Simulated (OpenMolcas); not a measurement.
# AlCl2F (SMILES [F][Al]([Cl])[Cl]): a chain of runs

We compute the energy (HF/ANO-RCC-MB), then a single-point energy (CASSCF(6,6)/ANO-RCC-VDZP), then a single-point energy (CASPT2(6,6)/ANO-RCC-VDZP) of AlCl2F. 

The calculation is run with OpenMolcas 26.06.

## (1) The structure to begin with

The species is AlCl2F (4 atoms), meant as a singlet with charge 0. SMILES: `[F][Al]([Cl])[Cl]`. The shape comes from GFN2-xTB, which is rough for such elements, and wasn't checked as a minimum.

Bond lengths: F1–Al2 1.655 Å, Al2–Cl3 2.019 Å, Al2–Cl4 2.018 Å. Angles: F1–Al2–Cl3 116.3°, F1–Al2–Cl4 116.3°, Cl3–Al2–Cl4 127.3°.

## (2) A single-point energy at HF/ANO-RCC-MB (DKH2) (run 1)

Input file coord.xyz:

```xyz
4

F      0.084610     0.379070     1.643230
Al     0.002880     0.008800     0.032640
Cl     1.230480    -1.457880    -0.612840
Cl    -1.317980     1.070000    -1.063040
```

Input file step1.inp:

```
* AlCl2F Hartree-Fock

&GATEWAY
 Coord=coord.xyz
 Basis=ANO-RCC-MB
 Group=NoSym

&SEWARD

&SCF
 PrOrbitals=1 1
```

Command:

```
$ export MOLCAS_MEM=1860
$ pymolcas step1.inp > step1.log
```

The program printed:

```text
--- Start Module: gateway ---
[...]
--- Stop Module: gateway /rc=_RC_ALL_IS_WELL_ ---
--- Start Module: seward ---
[...]
      Basis functions           32
--- Stop Module: seward /rc=_RC_ALL_IS_WELL_ ---
[...]
--- Start Module: scf ---
[...]
       Convergence after   9 Iterations
[...]
::    Total SCF energy                              -1263.7709808969
[...]
      Total spin, S                                     0.0000000000
[...]
      Total electronic charge=   56.000000
      Total            charge=   -0.000000
[...]
      Dipole Moment (debye):
      Origin of the operator (angstrom)=   -0.0119   -0.0528   -0.2286
                   X=  1.0613E-03               Y= -3.7858E-02               Z= -2.1537E-01           Total=  2.1868E-01
      Quadrupole Moment (debye*angstrom):
[...]
--- Stop Module: scf /rc=_RC_ALL_IS_WELL_ ---
[...]
```

It took 2.2 s on 1 thread of Arm Neoverse V2, shared host; peak memory 0.38 GiB.

## (3) The energy at CASSCF(6,6)/ANO-RCC-VDZP (DKH2) (run 2)

coord.xyz is that of step 2.

Input file step2.inp:

```
&GATEWAY
 COORD=coord.xyz
 BASIS=ANO-RCC-MB
 GROUP=NoSym

&SEWARD

&RASSCF
 FILEORB=$CurrDir/step1.ScfOrb
 SPIN=1
 NACTEL=6 0 0
 INACTIVE=25
 RAS2=6
 ORBLISTING=Nothing
>>> COPY $Project.RunFile RUNFIL1
>>> COPY $Project.RasOrb INPORB

&GATEWAY
 COORD=coord.xyz
 BASIS=ANO-RCC-VDZP
 GROUP=NoSym

&SEWARD
>>> COPY $Project.RunFile RUNFIL2

&EXPBAS

&RASSCF
 FILEORB=$Project.ExpOrb
 SPIN=1
 NACTEL=6 0 0
 INACTIVE=25
 RAS2=6
 ORBLISTING=Nothing
 ORBAPPEAR=Compact
```

Command:

```
$ export MOLCAS_MEM=1860
$ pymolcas step2.inp > step2.log
```

The program printed:

```text
--- Start Module: gateway ---
[...]
--- Stop Module: gateway /rc=_RC_ALL_IS_WELL_ ---
[...]
      Basis functions           32
[...]
      Number of active orbitals                  6
[...]
      Spin quantum number                      0.0
[...]
      Active orbitals                            6
[...]
      Number of CSFs                           175
[...]
      Number of root(s) required                 1
[...]
      Convergence after 31 iterations
[...]
      printout of CI-coefficients larger than  0.05 for root  1
      energy=   -1263.792762
      conf/sym  111111     Coeff  Weight
             1  222000  -0.99070 0.98148
            43  022020   0.06189 0.00383
            53  uu2dd0   0.06443 0.00415
      Natural orbitals and occupation numbers for root  1
      sym 1:   1.982080   1.988140   1.991852   0.011565   0.020294   0.006069
      ************************************************************************************************************************
      *                                                    Final results                                                     *
[...]
::    RASSCF root number  1 Total energy:  -1263.79276245
[...]
      Basis functions           68
[...]
--- Start Module: expbas ---
[...]
--- Stop Module: expbas /rc=_RC_ALL_IS_WELL_ ---
--- Start Module: rasscf ---
[...]
      Convergence after 26 iterations
[...]
      Natural orbitals and occupation numbers for root  1
      sym 1:   1.979942   1.979338   1.991997   0.020475   0.020884   0.007364
      ************************************************************************************************************************
      *                                                    Final results                                                     *
[...]
::    RASSCF root number  1 Total energy:  -1264.04330587
[...]
      Total electronic charge=   56.000000
      Total            charge=   -0.000000
[...]
      Dipole Moment (debye):
      Origin of the operator (angstrom)=   -0.0119   -0.0528   -0.2286
                   X= -7.4531E-04               Y= -3.1692E-01               Z= -1.1819E+00           Total=  1.2237E+00
      Quadrupole Moment (debye*angstrom):
[...]
--- Stop Module: rasscf /rc=_RC_ALL_IS_WELL_ ---
[...]
```

Wall time 13 s (1 thread of Arm Neoverse V2, shared host); peak memory 0.43 GiB.

## (4) The energy at CASPT2(6,6)/ANO-RCC-VDZP (DKH2, ipea shift 0.25 Eh, pt2 variant SS) (run 3)

coord.xyz is that of step 3.

Input file step3.input:

```
&GATEWAY
  Coord=coord.xyz
  Basis=ANO-RCC-VDZP
  Group=NoSym

&SEWARD

&RASSCF
  FileOrb=$CurrDir/step2.RasOrb
  Spin=1
  Nactel=6 0 0
  Inactive=25
  Ras2=6
  OrbListing=Nothing
  OrbAppear=Compact

&CASPT2
  Imaginary=0.2
```

Command:

```
$ export MOLCAS_MEM=1860
$ pymolcas step3.input > step3.log
```

The program printed:

```text
--- Start Module: gateway ---
[...]
--- Stop Module: gateway /rc=_RC_ALL_IS_WELL_ ---
[...]
      Basis functions           68
[...]
--- Start Module: rasscf ---
[...]
      Number of active orbitals                  6
[...]
      Spin quantum number                      0.0
[...]
      Active orbitals                            6
[...]
      Number of CSFs                           175
[...]
      Number of root(s) required                 1
[...]
      Convergence after  4 iterations
[...]
      printout of CI-coefficients larger than  0.05 for root  1
      energy=   -1264.043306
      conf/sym  111111     Coeff  Weight
             1  222000  -0.98788 0.97591
            16  220002   0.05301 0.00281
            29  202200   0.07363 0.00542
            36  ud2ud0   0.06392 0.00409
            43  022020   0.07028 0.00494
            53  uu2dd0   0.06803 0.00463
      Natural orbitals and occupation numbers for root  1
      sym 1:   1.979943   1.979337   1.991998   0.020475   0.020883   0.007363
      ************************************************************************************************************************
      *                                                    Final results                                                     *
[...]
::    RASSCF root number  1 Total energy:  -1264.04330588
[...]
      Total electronic charge=   56.000000
      Total            charge=   -0.000000
[...]
      Dipole Moment (debye):
      Origin of the operator (angstrom)=   -0.0119   -0.0528   -0.2286
                   X= -7.9309E-04               Y= -3.1685E-01               Z= -1.1819E+00           Total=  1.2236E+00
      Quadrupole Moment (debye*angstrom):
[...]
--- Stop Module: rasscf /rc=_RC_ALL_IS_WELL_ ---
[...]
--- Start Module: caspt2 ---
[...]
      E2 (Variational):          -0.5059271892
      Total energy:           -1264.5492330711
[...]
      Reference weight:           0.85355
[...]
::    CASPT2 Root  1     Total energy:  -1264.54923307
[...]
--- Stop Module: caspt2 /rc=_RC_ALL_IS_WELL_ ---
[...]
```

It took 8.1 s on 1 thread of Arm Neoverse V2, shared host; peak memory 0.43 GiB.

## (5) What came out

| quantity | value |
| --- | --- |
| run 1, HF/ANO-RCC-MB: total energy | -1263.77098 Eh |
| run 1, HF/ANO-RCC-MB: dipole moment | 0.22 D |
| run 1, HF/ANO-RCC-MB: HOMO energy | -13.62 eV |
| run 1, HF/ANO-RCC-MB: LUMO energy | 1.09 eV |
| run 1, HF/ANO-RCC-MB: HOMO–LUMO gap | 14.72 eV |
| run 2, CASSCF(6,6)/ANO-RCC-VDZP: total energy | -1264.04331 Eh |
| run 2, CASSCF(6,6)/ANO-RCC-VDZP: dipole moment (CASSCF density) | 1.22 D |
| run 3, CASPT2(6,6)/ANO-RCC-VDZP: total energy | -1264.54923 Eh |
| run 3, CASPT2(6,6)/ANO-RCC-VDZP: dipole moment (CASSCF density) | 1.22 D |

Mulliken charges (run 2, CASSCF(6,6)/ANO-RCC-VDZP) run from -0.59 on F1 to +1.17 on Al2; they depend strongly on the basis.
